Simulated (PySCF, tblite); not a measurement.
# C4H7BFN: geometry, infrared bands and NMR shifts

Wanted: the infrared bands and NMR shifts of C4H7BFN (`C#[N+][BH2-]/C=C(/C)F`), by calculation.

Computed with tblite 0.8.0 and PySCF 2.14.0, with density-fitted response routines of our own, on a single molecule in the gas phase. Atoms count from 0, in the outputs and in this text.

**1. The starting structure**

14 atoms, charge 0, multiplicity 1; geometry from: force field or distance geometry start.

Bonds of the start (Å): C0–N1 1.16, N1–B2 1.51, B2–C3 1.58, C3–C4 1.33, C4–C5 1.50, C4–F6 1.38, C0–H7 1.07, B2–H8 1.19, B2–H9 1.19, C3–H10 1.10, C5–H11 1.12, C5–H12 1.10, C5–H13 1.10.

**2. Optimising the geometry with GFN2-xTB**

Job settings and geometry (Å):

```
{"job": {"kind": "relax", "xc": "GFN2-xTB", "basis": "xTB"}, "charge": 0, "multiplicity": 1}
C      2.595600     1.177100     0.056200
N      2.002400     0.216100     0.306000
B      1.266200    -1.055500     0.653800
C     -0.264700    -0.736800     0.903100
C     -0.852600     0.066100     0.019000
C     -2.295000     0.453500     0.118100
F     -0.109400     0.552700    -1.031300
H      3.140000     2.070700    -0.164800
H      1.429400    -1.778900    -0.277300
H      1.681300    -1.520000     1.664600
H     -0.817200    -1.152800     1.752200
H     -2.263100     1.525600     0.442700
H     -2.710800    -0.137100     0.947700
H     -2.802700     0.318800    -0.852200
```

Run with:

```
> OMP_NUM_THREADS=1 python probes_run.py task.json out
```

This one command runs all jobs of the session in turn.

The program printed:

```text
step      E/eV     max force
  0    -569.68436    1.354
  1    -569.76721    1.714
  2    -569.83065    2.838
  3    -569.90225    1.239
  4    -569.94919    0.677
  5    -569.98452    0.508
  6    -570.02779    0.627
  7    -570.04455    0.489
  8    -570.05800    0.235
  9    -570.06336    0.210
 10    -570.06724    0.176
 11    -570.07081    0.154
 12    -570.07466    0.168
 13    -570.07750    0.126
 14    -570.07907    0.091
 15    -570.08001    0.090
 16    -570.08098    0.094
 17    -570.08193    0.076
 18    -570.08262    0.055
 19    -570.08309    0.052
 20    -570.08358    0.055
 21    -570.08421    0.077
 22    -570.08492    0.088
 23    -570.08558    0.074
 24    -570.08614    0.063
 25    -570.08673    0.080
 26    -570.08747    0.083
 27    -570.08839    0.099
 28    -570.08950    0.128
 29    -570.09084    0.128
 30    -570.09227    0.110
 31    -570.09339    0.099
 32    -570.09395    0.047
 33    -570.09422    0.043
 34    -570.09451    0.058
 35    -570.09498    0.100
 36    -570.09570    0.125
 37    -570.09661    0.114
 38    -570.09759    0.100
 39    -570.09861    0.117
 40    -570.09980    0.119
 41    -570.10135    0.155
 42    -570.10305    0.144
 43    -570.10433    0.099
 44    -570.10509    0.072
 45    -570.10496    0.118
 46    -570.10560    0.049
 47    -570.10573    0.036
 48    -570.10605    0.036
 49    -570.10621    0.048
 50    -570.10637    0.035
 51    -570.10646    0.022
 52    -570.10657    0.026
 53    -570.10671    0.044
 54    -570.10692    0.059
 55    -570.10716    0.052
 56    -570.10738    0.040
 57    -570.10759    0.040
 58    -570.10790    0.051
 59    -570.10838    0.082
 60    -570.10893    0.080
 61    -570.10932    0.043
 62    -570.10948    0.028
 63    -570.10960    0.028
 64    -570.10979    0.045
 65    -570.11007    0.059
 66    -570.11036    0.054
 67    -570.11064    0.051
 68    -570.11088    0.047
 69    -570.11107    0.042
 70    -570.11152    0.053
 71    -570.11195    0.049
 72    -570.11232    0.040
 73    -570.11256    0.046
 74    -570.11283    0.045
 75    -570.11319    0.055
 76    -570.11354    0.046
 77    -570.11374    0.039
 78    -570.11381    0.075
 79    -570.11389    0.029
 80    -570.11396    0.020
 81    -570.11412    0.043
 82    -570.11424    0.070
 83    -570.11434    0.042
 84    -570.11443    0.025
 85    -570.11452    0.024
 86    -570.11464    0.041
 87    -570.11475    0.040
 88    -570.11488    0.046
 89    -570.11507    0.041
 90    -570.11538    0.046
 91    -570.11574    0.060
 92    -570.11610    0.071
 93    -570.11638    0.083
 94    -570.11677    0.054
 95    -570.11721    0.035
 96    -570.11749    0.030
 97    -570.11762    0.032
 98    -570.11771    0.031
 99    -570.11783    0.027
100    -570.11797    0.031
101    -570.11814    0.030
102    -570.11818    0.047
103    -570.11834    0.038
104    -570.11840    0.027
105    -570.11848    0.032
106    -570.11858    0.028
107    -570.11872    0.036
108    -570.11890    0.031
109    -570.11899    0.032
110    -570.11910    0.033
111    -570.11919    0.036
112    -570.11929    0.023
113    -570.11942    0.017
114    -570.11948    0.018
115    -570.11954    0.020
116    -570.11958    0.017
117    -570.11962    0.018
118    -570.11966    0.023
119    -570.11970    0.022
120    -570.11974    0.016
121    -570.11978    0.012
122    -570.11980    0.013
123    -570.11981    0.016
124    -570.11983    0.012
125    -570.11984    0.007
```

Along the way: (not every step is listed)

```
step  energy from step 0 (eV)  largest force (eV/Å)
   0                   0.0000                1.3536
   1                  -0.0829                1.7144
   2                  -0.1463                2.8385
   3                  -0.2179                1.2393
   4                  -0.2648                0.6767
   5                  -0.3002                0.5077
   6                  -0.3434                0.6271
   7                  -0.3602                0.4888
   8                  -0.3736                0.2349
  19                  -0.3987                0.0516
  30                  -0.4079                0.1099
  41                  -0.4170                0.1554
  52                  -0.4222                0.0262
  63                  -0.4252                0.0276
  74                  -0.4285                0.0452
  85                  -0.4302                0.0240
  96                  -0.4331                0.0304
 107                  -0.4344                0.0364
 118                  -0.4353                0.0233
 120                  -0.4354                0.0162
 121                  -0.4354                0.0122
 122                  -0.4354                0.0126
 123                  -0.4355                0.0161
 124                  -0.4355                0.0117
 125                  -0.4355                0.0071
```

Distances of close pairs at the start and the end, largest changes first:

```
  bond  before (Å)  after (Å)  change (Å)
 N1–B2       1.510      1.454      -0.056
C5–H11       1.121      1.090      -0.030
 B2–C3       1.583      1.609      +0.025
 C0–H7       1.069      1.052      -0.017
C5–H12       1.100      1.085      -0.015
C3–H10       1.095      1.082      -0.013
C5–H13       1.103      1.090      -0.013
 C3–C4       1.331      1.320      -0.011
```

The next job starts from the end point, and lists it.

**3. Harmonic vibrations with GFN2-xTB**

Job settings and geometry (Å):

```
{"job": {"kind": "ir", "xc": "GFN2-xTB", "basis": "xTB"}, "charge": 0, "multiplicity": 1}
C      2.674690     0.959341    -0.215743
N      2.104154     0.078480     0.243640
B      1.364500    -1.031743     0.821507
C     -0.216945    -0.752538     0.729139
C     -0.887840     0.254464     0.201673
C     -2.366774     0.464835     0.135844
F     -0.221547     1.304827    -0.394519
H      3.186688     1.774863    -0.640348
H      1.673105    -1.993540     0.185973
H      1.727518    -1.109174     1.955468
H     -0.830105    -1.526501     1.171182
H     -2.635411     1.390877     0.645122
H     -2.887831    -0.364862     0.602528
H     -2.684881     0.550199    -0.903582
```

The program printed:

```text
mode    cm-1     km/mol
  1      33.6     13.84
  2     119.5     10.74
  3     120.8      0.83
  4     187.2      0.77
  5     188.0      0.20
  6     253.7      3.46
  7     333.5      3.01
  8     403.3      6.48
  9     459.6      2.28
 10     593.9     12.28
 11     599.3     25.54
 12     655.1     22.50
 13     737.2      4.34
 14     750.0      1.92
 15     852.5     84.24
 16     863.8      7.89
 17     893.7     28.91
 18     948.5      0.91
 19    1017.2     41.61
 20    1029.6     10.03
 21    1061.8      6.89
 22    1118.7     79.00
 23    1142.1      6.78
 24    1252.2     15.71
 25    1393.2      5.91
 26    1464.4      3.32
 27    1478.0      7.89
 28    1731.7     51.95
 29    2247.0    228.14
 30    2412.8    131.37
 31    2424.8    177.15
 32    2993.4     25.27
 33    3009.2     29.70
 34    3058.5     12.83
 35    3066.4     55.39
 36    3351.4    152.86
```

Which atoms move in the most intense modes:

```
cm⁻¹  km/mol                       atoms
 852    84.2            B2 34 %, F6 15 %
1119    79.0  C4 47 %, C5 15 %, H10 13 %
1732    52.0            C4 54 %, C3 42 %
2247   228.1   N1 50 %, C0 39 %, H7 10 %
2413   131.4            H8 55 %, H9 36 %
2425   177.2            H9 57 %, H8 38 %
3066    55.4          H12 71 %, H10 22 %
3351   152.9            H7 85 %, C0 14 %
```

**4. Shielding tensors: PBE0/pcSseg-1**

Settings changed since step 3:

```diff
@@ -1,2 +1,2 @@
-{"job": {"kind": "ir", "xc": "GFN2-xTB", "basis": "xTB"}, "charge": 0, "multiplicity": 1}
+{"job": {"kind": "nmr", "xc": "PBE0", "basis": "pcSseg-1"}, "charge": 0, "multiplicity": 1}
 C      2.674690     0.959341    -0.215743
```

With the program's defaults for keys left out, this is: GIAO PBE0/pcSseg-1 NMR shielding, non-relativistic, gas phase.

The program printed:

```text
coarse grid: 11920 points
cycle   1  E = -335.4371527141  dE =  9.320e-01  |g| = 6.682e-01  |ddm| = 3.209e+00
cycle   2  E = -335.1782895896  dE =  2.589e-01  |g| = 1.235e+00  |ddm| = 1.438e+00
cycle   3  E = -335.5417061176  dE = -3.634e-01  |g| = 2.440e-01  |ddm| = 9.595e-01
cycle   4  E = -335.5522669898  dE = -1.056e-02  |g| = 8.272e-02  |ddm| = 1.829e-01
cycle   5  E = -335.5534099020  dE = -1.143e-03  |g| = 2.779e-02  |ddm| = 5.504e-02
cycle   6  E = -335.5535901280  dE = -1.802e-04  |g| = 7.537e-03  |ddm| = 2.510e-02
cycle   7  E = -335.5536016441  dE = -1.152e-05  |g| = 2.156e-03  |ddm| = 6.936e-03
cycle   8  E = -335.5536025867  dE = -9.426e-07  |g| = 4.513e-04  |ddm| = 1.949e-03
final grid: 116240 points
cycle   9  E = -335.6000085984  dE = -3.935e-05  |g| = 7.706e-03  |ddm| = 2.679e-02
cycle  10  E = -335.6000015709  dE =  7.027e-06  |g| = 1.017e-02  |ddm| = 1.423e-02
cycle  11  E = -335.6000222355  dE = -2.066e-05  |g| = 2.278e-03  |ddm| = 7.854e-03
cycle  12  E = -335.6000232324  dE = -9.970e-07  |g| = 6.848e-04  |ddm| = 1.600e-03
cycle  13  E = -335.6000233277  dE = -9.522e-08  |g| = 1.848e-04  |ddm| = 4.949e-04
cycle  14  E = -335.6000233338  dE = -6.161e-09  |g| = 3.368e-05  |ddm| = 1.214e-04
cycle  15  E = -335.6000233341  dE = -2.644e-10  |g| = 7.665e-06  |ddm| = 3.028e-05
converged SCF energy = -335.6000233341

GIAO shielding tensors (ppm)
atom      isotropic    diamagn.    paramagn.     s11        s22        s33       span
  0 C       74.849     261.994    -187.144     -4.710      5.131    224.126    228.836
  1 N       29.031     324.693    -295.662   -140.024   -135.789    362.906    502.929
  2 B      136.817     187.700     -50.883    125.092    133.846    151.513     26.421
  3 C       71.440     259.669    -188.229    -35.812     97.036    153.095    188.907
  4 C       18.471     250.909    -232.437    -81.367     52.058     84.723    166.090
  5 C      162.859     249.079     -86.220    141.558    158.176    188.841     47.283
  6 F      290.621     481.742    -191.121    183.157    309.739    378.969    195.812
  7 H       27.708      29.328      -1.619     23.347     24.064     35.714     12.367
  8 H       29.078      28.219       0.859     25.721     29.227     32.287      6.566
  9 H       29.123      27.696       1.427     25.717     29.324     32.329      6.612
 10 H       27.085      32.940      -5.855     25.576     25.693     29.986      4.410
 11 H       29.616      28.722       0.895     26.039     27.777     35.033      8.994
 12 H       30.057      29.484       0.574     26.372     29.129     34.671      8.299
 13 H       29.619      29.403       0.216     26.033     27.786     35.038      9.005
```

Wall time 23 s (1 thread of Arm Neoverse V1, shared host); peak memory 0.68 GiB.

The references, computed at this level on geometries of the same kind, shield at (ppm): ¹H TMS 31.72, ¹³C TMS 186.9, ¹⁹F CFCl3 170.9, ¹⁵N NH3 267.7, ¹¹B BF3·OEt2 100.1. Their shielding less the atom's gives the shift. The references are single molecules in the gas phase, so shifts against H2O, NH3, PH3, H3PO4 or CFCl3 are not on the usual liquid scales and can be off by tens of ppm. Atoms listed in one row are averaged.

```
        atoms                           environment  σ (ppm)  δ (ppm)  δ scaled to CDCl3
           C4       fully substituted alkene carbon     18.5    168.5              162.5
           C3                             alkene CH     71.4    115.5              110.8
           C0                 nitrilium-type carbon     74.8    112.1              107.5
           C5                 allylic methyl carbon    162.9     24.1               21.6
          H10              hydrogen on an alkene CH    27.09     4.63               4.47
           H7   hydrogen on a nitrilium-type carbon    27.71     4.01               3.88
       H8, H9    hydrogen on a boron bonded to C, N    29.10     2.62                  –
H11, H12, H13  hydrogen on an allylic methyl carbon    29.76     1.95               1.95
           N1      donor nitrogen of a Lewis adduct     29.0    238.7                  –
           B2             boron bonded to C, N, 2 H    136.8    -36.7                  –
           F6                      vinylic fluorine    290.6   -119.7                  –
```

The scaled column applies a straight-line fit of computed shieldings to shifts measured in CDCl3, and one for carbons that bear F (root-mean-square error 0.16 ppm for H, 1.9 ppm for C).

Charges from the same density, by scheme (e):

```
atoms  Mulliken    IAO  Hirshfeld  ESP fit
   C0      0.22   0.06       0.15    -0.03
   N1     -0.16   0.09       0.03     0.09
   B2      0.15  -0.26      -0.04     0.03
   C3     -0.35  -0.30      -0.15    -0.43
   C4      0.11   0.26       0.06     0.35
   C5     -0.22  -0.44      -0.13    -0.69
   F6     -0.33  -0.32      -0.12    -0.21
```

Mayer bond orders: C0–N1 2.61, N1–B2 0.77, B2–C3 0.85, C3–C4 1.86, C4–C5 1.07, C4–F6 0.88.

The fields below are evaluated on a grid from the run's orbitals.

Frontier orbitals at PBE0/pcSseg-1, with the share of their density that lies nearest to each atom:

```
orbital  energy (eV)                                                lies on
   HOMO        -6.26  C3, C4 about 31 % each; F6 9 %; H8, H9 about 7 % each
   LUMO        -1.01                              C0 40 %; N1 33 %; H7 15 %
```

ELF in a plane through or near 10 of the atoms.

Ten even steps from ' ' (0.00) to '@' (1.00):
```
                                                        
                                                        
                                                        
          ::**++                                        
        %%@@@@@@%%..      ....::..                      
      ..@@@@@@@@%%==    ..==++**++..                    
      ..**@@@@%%****::  ++%%**%%##..  ....              
        --****==--##==  ++%%--++++  ..==++--            
      ..--++########**    --++**--##**::++++..          
        ::==**%%....##::  ..==::++%%##%%..==::          
          ..==**%%@@##--**++**%%++++++%%@@@@%%==        
              ::==--::--@@..**==++..::@@@@@@@@##        
              ..--::++..%%**++%%%%--  ++@@@@@@++        
              ::==**==::==**%%@@@@%%    ++##--          
              ..::--::..  ::%%@@@@@@..                  
                  ..        --@@@@**                    
                                                        
                                                        
                                                        
                                                        
```
The map spans 11.3 Å across and 9.6 Å up, centred on the molecule. Atoms in the plane (x, y in Å): C0 (-2.6, 1.3), N1 (-2.1, 0.2), B2 (-1.4, -1.1), C3 (0.2, -0.9), C4 (0.9, 0.2), C5 (2.4, 0.4), F6 (0.3, 1.5), H7 (-3.1, 2.2), H10 (0.7, -1.8), H12 (2.9, -0.6).

log10 of the density (e/Å³) in the same plane.

Values, 10 rows by 14 columns:
```
-4.0 -4.0 -4.0 -4.0 -4.0 -4.0 -4.0 -4.0 -4.0 -4.0 -4.0 -4.0 -4.0 -4.0
-4.0 -4.0 -3.6 -3.0 -3.2 -3.8 -4.0 -4.0 -4.0 -4.0 -4.0 -4.0 -4.0 -4.0
-4.0 -3.4 -1.7 -0.8 -1.2 -2.3 -2.0 -1.4 -1.7 -2.8 -2.9 -3.3 -4.0 -4.0
-4.0 -2.8 -1.1  0.1  0.1 -1.1 -0.5  0.9 -0.1 -1.4 -1.2 -1.9 -2.8 -4.0
-4.0 -2.8 -1.4 -0.2  0.5 -0.2 -0.9  0.0  0.1  0.0  0.2 -1.1 -2.3 -3.7
-4.0 -3.5 -2.1 -1.0  0.2  0.0 -0.3  0.2  0.2 -0.2  0.2 -0.9 -2.2 -3.7
-4.0 -4.0 -2.8 -1.8 -0.5  0.9 -0.1  0.3 -0.2 -1.3 -0.9 -1.5 -2.7 -4.0
-4.0 -4.0 -3.1 -2.2 -1.3 -1.0 -1.4 -0.9 -0.8 -1.9 -2.8 -3.2 -3.9 -4.0
-4.0 -4.0 -4.0 -3.2 -2.6 -2.6 -2.9 -2.7 -2.6 -3.4 -4.0 -4.0 -4.0 -4.0
-4.0 -4.0 -4.0 -4.0 -4.0 -4.0 -4.0 -4.0 -4.0 -4.0 -4.0 -4.0 -4.0 -4.0
```
The map spans 11.3 Å across and 9.6 Å up, centred on the molecule. Atoms in the plane (x, y in Å): C0 (-2.6, 1.3), N1 (-2.1, 0.2), B2 (-1.4, -1.1), C3 (0.2, -0.9), C4 (0.9, 0.2), C5 (2.4, 0.4), F6 (0.3, 1.5), H7 (-3.1, 2.2), H10 (0.7, -1.8), H12 (2.9, -0.6).

On the surface of density 0.002 e/bohr³ the electrostatic potential runs from -1.14 V near C3 to 2.94 V near H7.

**5. Summary of results**

| quantity | value |
| --- | --- |
| strongest single infrared mode (GFN2-xTB) | 2247 cm⁻¹, 228 km/mol |
| zero-point energy (GFN2-xTB) | 63.3 kcal/mol |
| ¹³C shifts against TMS (PBE0/pcSseg-1) | 168.5, 115.5, 112.1, 24.1 ppm |
| ¹H shifts against TMS (PBE0/pcSseg-1, means over atoms taken as alike) | 4.63, 4.01, 2.62, 1.95 ppm |
| ¹⁵N shifts against NH3 (PBE0/pcSseg-1) | 238.7 ppm |
| ¹¹B shifts against BF3·OEt2 (PBE0/pcSseg-1) | -36.7 ppm |
| ¹⁹F shifts against CFCl3 (PBE0/pcSseg-1) | -119.7 ppm |
| surface potential, least and greatest | -1.14 V and 2.94 V |

In words: Relaxing lowered the energy by 0.435 eV in 125 steps; the close pair that moved most is N1–B2, from 1.510 to 1.454 Å. All 36 modes are real, so the xTB geometry is a minimum. The strongest single mode, at 2247 cm⁻¹, moves mainly N1 and C0. Unscaled tight-binding wavenumbers are off by several per cent, some by more. Its intensities can rank the bands wrongly. H10 (hydrogen on an alkene CH) lies farthest downfield among hydrogen, at 4.63 ppm; a vinylic proton, deshielded by the sp2 carbon and the C=C anisotropy. At PBE0/pcSseg-1: Shielding is most anisotropic at N1 (span 503 ppm, paramagnetic term -296 ppm). At PBE0/pcSseg-1, counted by nearest atom on the grid, the HOMO lies on C3, C4 about 31 % each; F6 9 %, the LUMO on C0 40 %; N1 33 %.
